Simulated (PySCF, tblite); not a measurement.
# CH₉B₃Cl₃N₃OTi, an adsorbate on a surface model (BN ring, B edge): infrared bands, NMR shifts, interaction energy and core binding energies, part 3 of 4

tblite 0.8.0 and PySCF 2.14.0. Atoms count from 0, parts from 1. Earlier steps stand in the parts before.

## 6. Core holes by ΔSCF: SCAN, X2C

The job: settings as JSON, then the geometry in Å.

```
{"job": {"kind": "xps", "holes": 2}, "charge": 0, "multiplicity": 1, "parts": [{"atoms": "0-15", "charge": 0, "multiplicity": 1}, {"atoms": "16-20", "charge": 0, "multiplicity": 1}]}
N      0.748327    -0.382181     0.105798
B      1.479124    -1.233755    -0.762126
N      0.752260    -1.848328    -1.813611
B     -0.637595    -1.677966    -2.021526
N     -1.324442    -0.833767    -1.110637
B     -0.657464    -0.168203    -0.049087
O     -1.279110     0.703157     0.798948
Ti    -0.772455     1.950854     1.792660
Cl    -2.229972     3.153734     2.814490
Cl     0.755830     3.260851     1.064355
Cl     0.237297     1.041191     3.457689
H      1.221332     0.081206     0.877197
H      2.625967    -1.415531    -0.615724
H      1.255812    -2.447759    -2.449682
H     -1.201444    -2.199534    -2.904865
H     -2.316906    -0.685722    -1.214005
C     -2.129734     3.210698    -0.908751
H     -2.137176     4.134045    -1.476296
H     -1.147790     2.743953    -1.003509
H     -2.887009     2.542308    -1.303602
H     -2.353961     3.438813     0.137192
```

Method: delta-SCF UKS SCAN, pcX-2 on the ionised atom, pcseg-1 elsewhere, spin-free X2C.

The program printed:

```text
ground state, core basis on atom 8 (Cl), 284 functions
  cycle   1  E = -2595.66377066  |g| = 1.17e+00
  cycle   2  E = -2579.69608581  |g| = 8.05e+00
  cycle   3  E = -2595.76530638  |g| = 9.79e-01
  cycle   4  E = -2595.83715531  |g| = 7.49e-01
  cycle   5  E = -2595.96314636  |g| = 1.63e-01
  cycle   6  E = -2595.96853575  |g| = 8.21e-02
  cycle   7  E = -2595.97009367  |g| = 2.82e-02
  cycle   8  E = -2595.97031701  |g| = 5.31e-03
  cycle   9  E = -2595.97032108  |g| = 2.58e-03
  cycle  10  E = -2595.97032373  |g| = 9.16e-04
  cycle  11  E = -2595.97032353  |g| = 3.33e-04
  E(ground) = -2595.89991917 Eh
hole in Cl 2p of atom 8
  cycle   1  E = -2587.90033211  |g| = 1.72e+00
  cycle   2  E = -2581.42422802  |g| = 3.35e+00
  cycle   3  E = -2586.90469103  |g| = 1.54e+00
  cycle   4  E = -2587.83842099  |g| = 1.12e+00
  cycle   5  E = -2588.29053523  |g| = 4.15e-01
  cycle   6  E = -2588.29318250  |g| = 4.39e-01
  cycle   7  E = -2588.38053044  |g| = 1.54e-01
  cycle   8  E = -2588.38856295  |g| = 8.37e-02
  cycle   9  E = -2588.39160510  |g| = 2.12e-02
  cycle  10  E = -2588.39180831  |g| = 7.90e-03
  cycle  11  E = -2588.39183854  |g| = 2.08e-03
  cycle  12  E = -2588.39183801  |g| = 9.29e-04
  cycle  13  E = -2588.39184007  |g| = 4.75e-04
  E(ion) = -2588.33033282 Eh   <S^2> = 0.7518   hole on atom = 1.001   binding energy = 205.979 eV
  2p3/2 = 205.407 eV   2p1/2 = 207.061 eV
ground state, core basis on atom 16 (C), 273 functions
  cycle   1  E = -2595.78139206  |g| = 5.92e-02
  cycle   2  E = -2595.78049538  |g| = 6.20e-02
  cycle   3  E = -2595.77865754  |g| = 1.05e-01
  cycle   4  E = -2595.78147037  |g| = 1.52e-02
  cycle   5  E = -2595.78152569  |g| = 4.49e-03
  cycle   6  E = -2595.78153464  |g| = 1.52e-03
  cycle   7  E = -2595.78153449  |g| = 5.43e-04
  cycle   8  E = -2595.78153348  |g| = 2.27e-04
  E(ground) = -2595.72928117 Eh
hole in C 1s of atom 16
  cycle   1  E = -2584.54354515  |g| = 1.50e+00
  cycle   2  E = -2584.02744274  |g| = 1.68e+00
  cycle   3  E = -2584.93474241  |g| = 5.25e-01
  cycle   4  E = -2582.90388436  |g| = 2.44e+00
  cycle   5  E = -2584.93846531  |g| = 5.79e-01
  cycle   6  E = -2585.08219309  |g| = 1.68e-01
  cycle   7  E = -2585.09428658  |g| = 6.76e-02
  cycle   8  E = -2585.09623451  |g| = 3.22e-02
  cycle   9  E = -2585.09663849  |g| = 8.04e-03
  cycle  10  E = -2585.09666670  |g| = 3.70e-03
  cycle  11  E = -2585.09667675  |g| = 1.70e-03
  cycle  12  E = -2585.09667412  |g| = 5.41e-04
  cycle  13  E = -2585.09667505  |g| = 3.40e-04
  E(ion) = -2585.04386487 Eh   <S^2> = 0.7658   hole on atom = 1.000   binding energy = 290.765 eV

== part 1 alone, relaxed ==
ground state, core basis on atom 8 (Cl), 250 functions
  cycle   1  E = -2555.20961499  |g| = 1.11e+00
  cycle   2  E = -2539.84037807  |g| = 7.91e+00
  cycle   3  E = -2555.29920613  |g| = 9.44e-01
  cycle   4  E = -2555.36372989  |g| = 6.94e-01
  cycle   5  E = -2555.47412696  |g| = 1.49e-01
  cycle   6  E = -2555.47860610  |g| = 7.23e-02
  cycle   7  E = -2555.47977774  |g| = 2.75e-02
  cycle   8  E = -2555.47999140  |g| = 4.37e-03
  cycle   9  E = -2555.47999607  |g| = 2.27e-03
  cycle  10  E = -2555.47999827  |g| = 8.57e-04
  cycle  11  E = -2555.47999645  |g| = 2.64e-04
  E(ground) = -2555.40573175 Eh
hole in Cl 2p of atom 8
  cycle   1  E = -2547.40693697  |g| = 1.72e+00
  cycle   2  E = -2540.53511355  |g| = 3.42e+00
  cycle   3  E = -2546.43106364  |g| = 1.53e+00
  cycle   4  E = -2547.28673923  |g| = 1.18e+00
  cycle   5  E = -2547.76163145  |g| = 4.75e-01
  cycle   6  E = -2547.81571237  |g| = 3.91e-01
  cycle   7  E = -2547.88843340  |g| = 1.36e-01
  cycle   8  E = -2547.89133934  |g| = 1.04e-01
  cycle   9  E = -2547.89606526  |g| = 2.88e-02
  cycle  10  E = -2547.89649521  |g| = 7.83e-03
  cycle  11  E = -2547.89652398  |g| = 2.38e-03
  cycle  12  E = -2547.89652561  |g| = 9.70e-04
  cycle  13  E = -2547.89652473  |g| = 5.09e-04
  cycle  14  E = -2547.89652783  |g| = 1.25e-04
  E(ion) = -2547.83058932 Eh   <S^2> = 0.7518   hole on atom = 1.001   binding energy = 206.130 eV
  2p3/2 = 205.559 eV   2p1/2 = 207.213 eV

== part 2 alone, relaxed ==
ground state, core basis on atom 0 (C), 65 functions
  cycle   1  E = -40.47959793  |g| = 3.72e-01
  cycle   2  E = -40.45936437  |g| = 4.66e-01
  cycle   3  E = -40.51463457  |g| = 1.09e-02
  cycle   4  E = -40.51464932  |g| = 8.74e-04
  cycle   5  E = -40.51464986  |g| = 1.78e-04
  E(ground) = -40.51406977 Eh
hole in C 1s of atom 0
  cycle   1  E = -29.29576615  |g| = 1.49e+00
  cycle   2  E = -29.00500099  |g| = 1.54e+00
  cycle   3  E = -29.81050436  |g| = 2.44e-01
  cycle   4  E = -29.83047874  |g| = 2.58e-02
  cycle   5  E = -29.83057211  |g| = 3.55e-03
  cycle   6  E = -29.83058537  |g| = 1.15e-03
  cycle   7  E = -29.83058750  |g| = 4.93e-04
  E(ion) = -29.82928370 Eh   <S^2> = 0.7653   hole on atom = 1.000   binding energy = 290.748 eV
```

Run time: 59 s. Hardware: 1 thread of Intel Xeon 6975P-C, shared host; peak memory 1.1 GiB.

Binding energies by hole, beside the orbital energy of the ground state; the difference holds orbital relaxation and, for a density functional, its self-interaction error:

| hole | stands for | environment | ΔSCF (eV; 2p as the shell's mean) | −ε (eV) | ⟨S²⟩ |
| --- | --- | --- | --- | --- | --- |
| Cl2p on Cl8 | Cl8 | chlorine bonded to Ti | 205.96 | 193.6 | 0.752 |
| C1s on C16 | C16 | carbon bonded to 4 H | 290.76 | 273.5 | 0.766 |

With the spin-orbit splitting: Cl8 2p3/2 205.41, 2p1/2 207.06 eV. The table gives each 2p level as the mean over the whole 2p shell (two parts 2p3/2, one part 2p1/2), which differs a little from the single hole in the log.

Against the parts alone, each relaxed by itself:

| hole | alone (eV) | in the cluster | change (eV) |
| --- | --- | --- | --- |
| Cl2p on Cl8 | 206.11 | 205.96 | -0.15 |
| C1s on C16 | 290.75 | 290.76 | +0.02 |

## 7. Interaction energy: wB97X-D3(BJ)/def2-SVP

Settings changed since step 6:

```diff
@@ -1,2 +1,2 @@
-{"job": {"kind": "xps", "holes": 2}, "charge": 0, "multiplicity": 1, "parts": [{"atoms": "0-15", "charge": 0, "multiplicity": 1}, {"atoms": "16-20", "charge": 0, "multiplicity": 1}]}
+{"job": {"kind": "inter", "xc": "wB97X-D3(BJ)", "basis": "def2-SVP"}, "charge": 0, "multiplicity": 1, "parts": [{"atoms": "0-15", "charge": 0, "multiplicity": 1}, {"atoms": "16-20", "charge": 0, "multiplicity": 1}]}
 N      0.748327    -0.382181     0.105798
```

Method: wB97X-D3(BJ)/def2-SVP interaction energy, counterpoise and uncorrected, gas phase.

The program printed:

```text
part 1, own basis, geometry of the cluster
coarse grid: 74840 points
cycle   1  E = -2546.5625106662  dE =  2.037e+00  |g| = 1.161e+00  |ddm| = 4.591e+00
cycle   2  E = -2543.1122134478  dE =  3.450e+00  |g| = 4.863e+00  |ddm| = 3.217e+00
cycle   3  E = -2546.9072689674  dE = -3.795e+00  |g| = 4.777e-01  |ddm| = 2.172e+00
cycle   4  E = -2546.9458277092  dE = -3.856e-02  |g| = 1.489e-01  |ddm| = 3.204e-01
cycle   5  E = -2546.9513061316  dE = -5.478e-03  |g| = 4.291e-02  |ddm| = 1.763e-01
cycle   6  E = -2546.9517560165  dE = -4.499e-04  |g| = 1.561e-02  |ddm| = 5.010e-02
cycle   7  E = -2546.9518110381  dE = -5.502e-05  |g| = 4.192e-03  |ddm| = 1.484e-02
cycle   8  E = -2546.9518177125  dE = -6.674e-06  |g| = 1.377e-03  |ddm| = 5.149e-03
final grid: 153160 points
cycle   9  E = -2546.9518105275  dE = -8.643e-07  |g| = 1.276e-03  |ddm| = 2.639e-03
cycle  10  E = -2546.9518103278  dE =  1.997e-07  |g| = 1.870e-03  |ddm| = 2.354e-03
cycle  11  E = -2546.9518110707  dE = -7.429e-07  |g| = 3.098e-04  |ddm| = 1.489e-03
cycle  12  E = -2546.9518111114  dE = -4.070e-08  |g| = 1.481e-04  |ddm| = 3.870e-04
cycle  13  E = -2546.9518111353  dE = -2.391e-08  |g| = 5.533e-05  |ddm| = 4.805e-04
cycle  14  E = -2546.9518111364  dE = -1.046e-09  |g| = 1.343e-05  |ddm| = 7.350e-05
cycle  15  E = -2546.9518111365  dE = -9.368e-11  |g| = 5.489e-06  |ddm| = 2.247e-05
converged SCF energy = -2546.9518111365

part 2, own basis, geometry of the cluster
coarse grid: 3568 points
cycle   1  E = -40.5019342817  dE = -1.847e-01  |g| = 1.146e-01  |ddm| = 1.757e+00
cycle   2  E = -40.5043928341  dE = -2.459e-03  |g| = 6.376e-02  |ddm| = 1.479e-01
cycle   3  E = -40.5053838699  dE = -9.910e-04  |g| = 7.324e-03  |ddm| = 5.187e-02
cycle   4  E = -40.5053995815  dE = -1.571e-05  |g| = 3.291e-04  |ddm| = 8.673e-03
cycle   5  E = -40.5053996275  dE = -4.601e-08  |g| = 4.454e-05  |ddm| = 8.325e-04
final grid: 32696 points
cycle   6  E = -40.5098001240  dE = -4.145e-06  |g| = 1.471e-03  |ddm| = 5.457e-03
cycle   7  E = -40.5098004542  dE = -3.302e-07  |g| = 9.690e-04  |ddm| = 1.900e-03
cycle   8  E = -40.5098006850  dE = -2.308e-07  |g| = 2.725e-05  |ddm| = 7.577e-04
cycle   9  E = -40.5098006852  dE = -2.456e-10  |g| = 3.005e-06  |ddm| = 7.413e-05
converged SCF energy = -40.5098006852

part 1, own basis, relaxed alone
coarse grid: 74840 points
cycle   1  E = -2546.5753830771  dE =  2.049e+00  |g| = 1.154e+00  |ddm| = 4.595e+00
cycle   2  E = -2543.4594026869  dE =  3.116e+00  |g| = 4.640e+00  |ddm| = 3.105e+00
cycle   3  E = -2546.9161630052  dE = -3.457e+00  |g| = 4.429e-01  |ddm| = 2.089e+00
cycle   4  E = -2546.9494072857  dE = -3.324e-02  |g| = 1.378e-01  |ddm| = 3.060e-01
cycle   5  E = -2546.9540529446  dE = -4.646e-03  |g| = 4.113e-02  |ddm| = 1.661e-01
cycle   6  E = -2546.9544714162  dE = -4.185e-04  |g| = 1.521e-02  |ddm| = 4.785e-02
cycle   7  E = -2546.9545224681  dE = -5.105e-05  |g| = 4.117e-03  |ddm| = 1.460e-02
cycle   8  E = -2546.9545287187  dE = -6.251e-06  |g| = 1.303e-03  |ddm| = 4.987e-03
final grid: 153160 points
cycle   9  E = -2546.9546243214  dE = -7.486e-07  |g| = 1.199e-03  |ddm| = 2.568e-03
cycle  10  E = -2546.9546241835  dE =  1.379e-07  |g| = 1.699e-03  |ddm| = 2.060e-03
cycle  11  E = -2546.9546247703  dE = -5.868e-07  |g| = 2.883e-04  |ddm| = 1.293e-03
cycle  12  E = -2546.9546248023  dE = -3.204e-08  |g| = 1.357e-04  |ddm| = 3.513e-04
cycle  13  E = -2546.9546248201  dE = -1.775e-08  |g| = 5.595e-05  |ddm| = 4.027e-04
cycle  14  E = -2546.9546248212  dE = -1.077e-09  |g| = 1.238e-05  |ddm| = 7.554e-05
cycle  15  E = -2546.9546248212  dE = -6.730e-11  |g| = 4.830e-06  |ddm| = 1.953e-05
converged SCF energy = -2546.9546248212

part 2, own basis, relaxed alone
coarse grid: 3568 points
cycle   1  E = -40.5013615751  dE = -1.692e-01  |g| = 1.187e-01  |ddm| = 1.764e+00
cycle   2  E = -40.5039548879  dE = -2.593e-03  |g| = 6.652e-02  |ddm| = 1.533e-01
cycle   3  E = -40.5050303907  dE = -1.076e-03  |g| = 7.071e-03  |ddm| = 5.383e-02
cycle   4  E = -40.5050451921  dE = -1.480e-05  |g| = 3.349e-04  |ddm| = 8.597e-03
cycle   5  E = -40.5050452405  dE = -4.835e-08  |g| = 4.437e-05  |ddm| = 8.739e-04
final grid: 32696 points
cycle   6  E = -40.5094479786  dE = -4.278e-06  |g| = 1.546e-03  |ddm| = 5.423e-03
cycle   7  E = -40.5094483437  dE = -3.650e-07  |g| = 1.020e-03  |ddm| = 1.974e-03
cycle   8  E = -40.5094485975  dE = -2.538e-07  |g| = 2.463e-05  |ddm| = 7.926e-04
cycle   9  E = -40.5094485977  dE = -1.762e-10  |g| = 2.268e-06  |ddm| = 5.824e-05
converged SCF energy = -40.5094485977

cluster
final grid: 185856 points
cycle   1  E = -2587.4604078179  dE = -6.722e-03  |g| = 2.714e-02  |ddm| = 4.483e-01
cycle   2  E = -2587.4607309418  dE = -3.231e-04  |g| = 2.328e-02  |ddm| = 9.569e-02
cycle   3  E = -2587.4608358811  dE = -1.049e-04  |g| = 1.318e-02  |ddm| = 3.425e-02
cycle   4  E = -2587.4608882564  dE = -5.238e-05  |g| = 2.996e-03  |ddm| = 2.091e-02
cycle   5  E = -2587.4608915110  dE = -3.255e-06  |g| = 6.845e-04  |ddm| = 5.507e-03
cycle   6  E = -2587.4608917406  dE = -2.295e-07  |g| = 4.340e-04  |ddm| = 1.378e-03
cycle   7  E = -2587.4608918209  dE = -8.038e-08  |g| = 1.200e-04  |ddm| = 6.723e-04
cycle   8  E = -2587.4608918349  dE = -1.399e-08  |g| = 3.783e-05  |ddm| = 3.236e-04
cycle   9  E = -2587.4608918369  dE = -1.980e-09  |g| = 1.684e-05  |ddm| = 1.315e-04
cycle  10  E = -2587.4608918371  dE = -2.046e-10  |g| = 6.905e-06  |ddm| = 3.754e-05
converged SCF energy = -2587.4608918371

part 1 in the basis of the cluster
final grid: 185856 points
cycle   1  E = -2546.9549417034  dE = -3.131e-03  |g| = 1.328e-02  |ddm| = 3.416e-01
cycle   2  E = -2546.9550574880  dE = -1.158e-04  |g| = 5.404e-03  |ddm| = 6.283e-02
cycle   3  E = -2546.9550562113  dE =  1.277e-06  |g| = 7.397e-03  |ddm| = 1.849e-02
cycle   4  E = -2546.9550704708  dE = -1.426e-05  |g| = 1.005e-03  |ddm| = 8.222e-03
cycle   5  E = -2546.9550707043  dE = -2.335e-07  |g| = 3.782e-04  |ddm| = 1.215e-03
cycle   6  E = -2546.9550707397  dE = -3.545e-08  |g| = 1.292e-04  |ddm| = 4.778e-04
cycle   7  E = -2546.9550707462  dE = -6.426e-09  |g| = 2.324e-05  |ddm| = 2.181e-04
cycle   8  E = -2546.9550707467  dE = -5.466e-10  |g| = 1.165e-05  |ddm| = 5.777e-05
converged SCF energy = -2546.9550707467

part 2 in the basis of the cluster
final grid: 185856 points
cycle   1  E = -40.5101854976  dE = -3.840e-04  |g| = 4.869e-03  |ddm| = 9.983e-02
cycle   2  E = -40.5102030468  dE = -1.755e-05  |g| = 1.200e-03  |ddm| = 1.701e-02
cycle   3  E = -40.5102042997  dE = -1.253e-06  |g| = 1.786e-04  |ddm| = 4.681e-03
cycle   4  E = -40.5102043118  dE = -1.210e-08  |g| = 7.499e-05  |ddm| = 2.711e-04
cycle   5  E = -40.5102043136  dE = -1.779e-09  |g| = 8.794e-06  |ddm| = 8.941e-05
cycle   6  E = -40.5102043136  dE = -4.141e-11  |g| = 1.664e-06  |ddm| = 1.826e-05
converged SCF energy = -40.5102043136

Interaction energy (kcal/mol)
  counterpoise       -1.767
  uncorrected        -4.065
  dispersion part    -4.517
  deformation         1.584
  binding            -0.183

Decomposition of the uncorrected value (kcal/mol)
  electrostatic      -3.733
  Pauli               8.707
  orbital            -4.522
  dispersion         -4.517

Charge of each part in the cluster: -0.013 0.013
```

Run time: 1.9 min. Hardware: 1 thread of Intel Xeon 6975P-C, shared host; peak memory 1.3 GiB.

Counterpoise interaction energy: -1.77 kcal/mol.

## 8. Nuclear shieldings: BHandHLYP/6-31G

Settings changed since step 7:

```diff
@@ -1,2 +1,2 @@
-{"job": {"kind": "inter", "xc": "wB97X-D3(BJ)", "basis": "def2-SVP"}, "charge": 0, "multiplicity": 1, "parts": [{"atoms": "0-15", "charge": 0, "multiplicity": 1}, {"atoms": "16-20", "charge": 0, "multiplicity": 1}]}
+{"job": {"kind": "nmr", "xc": "BHandHLYP", "basis": "6-31G", "pop": false, "scf": {"conv": 1e-11}}, "charge": 0, "multiplicity": 1, "parts": [{"atoms": "0-15", "charge": 0, "multiplicity": 1}, {"atoms": "16-20", "charge": 0, "multiplicity": 1}]}
 N      0.748327    -0.382181     0.105798
```

Level: GIAO BHandHLYP/6-31G NMR shielding, non-relativistic, gas phase.

The program printed:

```text
final grid: 185856 points
cycle   1  E = -2587.2906522798  dE =  2.069e+00  |g| = 1.137e+00  |ddm| = 4.528e+00
cycle   2  E = -2579.1479448814  dE =  8.143e+00  |g| = 6.737e+00  |ddm| = 4.310e+00
cycle   3  E = -2587.5326382979  dE = -8.385e+00  |g| = 8.089e-01  |ddm| = 3.198e+00
cycle   4  E = -2587.6595503133  dE = -1.269e-01  |g| = 1.988e-01  |ddm| = 5.559e-01
cycle   5  E = -2587.6696244372  dE = -1.007e-02  |g| = 6.172e-02  |ddm| = 2.317e-01
cycle   6  E = -2587.6703659007  dE = -7.415e-04  |g| = 2.382e-02  |ddm| = 7.705e-02
cycle   7  E = -2587.6705046154  dE = -1.387e-04  |g| = 8.122e-03  |ddm| = 2.936e-02
cycle   8  E = -2587.6705225084  dE = -1.789e-05  |g| = 1.550e-03  |ddm| = 8.466e-03
cycle   9  E = -2587.6705236833  dE = -1.175e-06  |g| = 4.024e-04  |ddm| = 2.614e-03
cycle  10  E = -2587.6705237913  dE = -1.080e-07  |g| = 2.043e-04  |ddm| = 8.721e-04
cycle  11  E = -2587.6705238149  dE = -2.355e-08  |g| = 5.797e-05  |ddm| = 4.047e-04
cycle  12  E = -2587.6705238164  dE = -1.497e-09  |g| = 3.123e-05  |ddm| = 1.025e-04
cycle  13  E = -2587.6705238167  dE = -3.683e-10  |g| = 5.284e-06  |ddm| = 5.300e-05
cycle  14  E = -2587.6705238168  dE = -1.910e-11  |g| = 3.228e-06  |ddm| = 9.877e-06
cycle  15  E = -2587.6705238168  dE = -1.819e-12  |g| = 1.416e-06  |ddm| = 4.770e-06
converged SCF energy = -2587.6705238168

GIAO shielding tensors (ppm)
atom      isotropic    diamagn.    paramagn.     s11        s22        s33       span
  0 N      154.550     332.981    -178.431     60.981    179.050    223.619    162.638
  1 B       91.988     194.315    -102.328     71.595     73.375    130.992     59.397
  2 N      149.373     324.418    -175.044     20.456    172.776    254.888    234.432
  3 B       91.851     193.781    -101.930     71.020     73.945    130.590     59.570
  4 N      171.330     330.075    -158.745     90.809    178.036    245.146    154.337
  5 B       97.088     195.736     -98.647     70.471    105.365    115.429     44.958
  6 O     -152.628     409.470    -562.098   -454.693   -240.534    237.342    692.035
  7 Ti    -435.397    1612.314   -2047.711   -599.222   -430.399   -276.569    322.653
  8 Cl     176.369    1148.500    -972.131   -438.775     15.378    952.504   1391.279
  9 Cl     176.220    1149.665    -973.445   -388.782    -59.590    977.031   1365.813
 10 Cl     172.463    1149.347    -976.884   -460.433     11.969    965.855   1426.288
 11 H       28.540      35.064      -6.524     24.577     25.541     35.503     10.926
 12 H       27.941      30.617      -2.676     25.678     27.958     30.186      4.508
 13 H       27.754      28.016      -0.262     23.271     26.525     33.467     10.196
 14 H       27.989      29.464      -1.475     25.897     27.871     30.199      4.302
 15 H       29.019      32.045      -3.026     24.046     27.492     35.518     11.472
 16 C      196.745     252.419     -55.673    193.939    195.809    200.488      6.550
 17 H       32.556      30.065       2.491     29.158     29.462     39.048      9.891
 18 H       33.110      33.055       0.055     27.830     31.859     39.640     11.810
 19 H       32.818      31.455       1.363     29.118     31.399     37.938      8.820
 20 H       33.167      31.382       1.785     28.264     30.189     41.048     12.784

== part 1 alone, relaxed ==
final grid: 153160 points
cycle   1  E = -2546.8351693896  dE =  2.168e+00  |g| = 1.116e+00  |ddm| = 4.253e+00
cycle   2  E = -2539.9629838530  dE =  6.872e+00  |g| = 6.371e+00  |ddm| = 4.089e+00
cycle   3  E = -2547.0735367381  dE = -7.111e+00  |g| = 7.804e-01  |ddm| = 2.922e+00
cycle   4  E = -2547.1920587328  dE = -1.185e-01  |g| = 1.861e-01  |ddm| = 4.971e-01
cycle   5  E = -2547.2012599479  dE = -9.201e-03  |g| = 5.768e-02  |ddm| = 2.218e-01
cycle   6  E = -2547.2019584870  dE = -6.985e-04  |g| = 1.743e-02  |ddm| = 6.802e-02
cycle   7  E = -2547.2020347793  dE = -7.629e-05  |g| = 5.277e-03  |ddm| = 2.130e-02
cycle   8  E = -2547.2020425712  dE = -7.792e-06  |g| = 1.397e-03  |ddm| = 5.704e-03
cycle   9  E = -2547.2020434608  dE = -8.896e-07  |g| = 3.548e-04  |ddm| = 2.189e-03
cycle  10  E = -2547.2020435392  dE = -7.839e-08  |g| = 1.723e-04  |ddm| = 7.529e-04
cycle  11  E = -2547.2020435576  dE = -1.840e-08  |g| = 4.369e-05  |ddm| = 3.797e-04
cycle  12  E = -2547.2020435585  dE = -8.522e-10  |g| = 2.396e-05  |ddm| = 8.436e-05
cycle  13  E = -2547.2020435587  dE = -2.192e-10  |g| = 5.339e-06  |ddm| = 3.827e-05
cycle  14  E = -2547.2020435587  dE =  2.728e-12  |g| = 2.963e-06  |ddm| = 8.165e-06
converged SCF energy = -2547.2020435587

GIAO shielding tensors (ppm)
atom      isotropic    diamagn.    paramagn.     s11        s22        s33       span
  0 N      154.290     332.008    -177.718     62.778    179.728    220.363    157.585
  1 B       92.089     193.867    -101.778     71.566     73.597    131.105     59.539
  2 N      149.425     324.388    -174.963     20.675    172.492    255.106    234.431
  3 B       91.785     193.376    -101.591     71.317     73.474    130.564     59.247
  4 N      172.032     329.235    -157.204     92.272    177.974    245.849    153.578
  5 B       96.685     194.390     -97.705     70.202    105.685    114.168     43.966
  6 O     -145.311     406.912    -552.223   -437.974   -249.611    251.651    689.625
  7 Ti    -425.547    1611.187   -2036.734   -593.988   -387.989   -294.663    299.325
  8 Cl     169.932    1148.015    -978.083   -472.781     -2.523    985.099   1457.880
  9 Cl     221.339    1148.941    -927.602   -363.769     20.319   1007.467   1371.236
 10 Cl     203.669    1148.922    -945.254   -392.468     -9.916   1013.391   1405.859
 11 H       28.854      34.397      -5.544     25.075     25.571     35.915     10.840
 12 H       27.978      30.289      -2.311     25.744     28.104     30.087      4.342
 13 H       27.754      28.034      -0.280     23.278     26.610     33.375     10.097
 14 H       27.962      29.299      -1.337     25.916     27.792     30.179      4.263
 15 H       28.903      30.986      -2.083     23.738     27.141     35.829     12.091

== part 2 alone, relaxed ==
final grid: 32696 points
cycle   1  E = -40.4634542349  dE = -1.643e-01  |g| = 1.924e-01  |ddm| = 1.533e+00
cycle   2  E = -40.4678555571  dE = -4.401e-03  |g| = 1.389e-01  |ddm| = 2.488e-01
cycle   3  E = -40.4729805759  dE = -5.125e-03  |g| = 6.559e-03  |ddm| = 1.051e-01
cycle   4  E = -40.4729931255  dE = -1.255e-05  |g| = 2.051e-04  |ddm| = 7.707e-03
cycle   5  E = -40.4729931436  dE = -1.814e-08  |g| = 1.266e-05  |ddm| = 3.840e-04
cycle   6  E = -40.4729931437  dE = -5.585e-11  |g| = 6.090e-07  |ddm| = 2.095e-05
cycle   7  E = -40.4729931437  dE = -1.847e-13  |g| = 7.344e-08  |ddm| = 2.034e-06
converged SCF energy = -40.4729931437

GIAO shielding tensors (ppm)
atom      isotropic    diamagn.    paramagn.     s11        s22        s33       span
  0 C      203.826     249.743     -45.918    203.793    203.815    203.869      0.076
  1 H       32.829      30.279       2.550     29.718     29.721     39.047      9.330
  2 H       32.829      30.279       2.550     29.718     29.721     39.048      9.330
  3 H       32.832      30.284       2.548     29.720     29.724     39.052      9.331
  4 H       32.833      30.286       2.548     29.722     29.725     39.054      9.332
```

Run time: 66 s. Hardware: 1 thread of Intel Xeon 6975P-C, shared host; peak memory 1.1 GiB.

In short: δ C16 4.9, N2 113.5, N0 108.4, N4 91.6, H13 5.55, H12 5.37 ppm.

(Continued in part 4 of 4.)
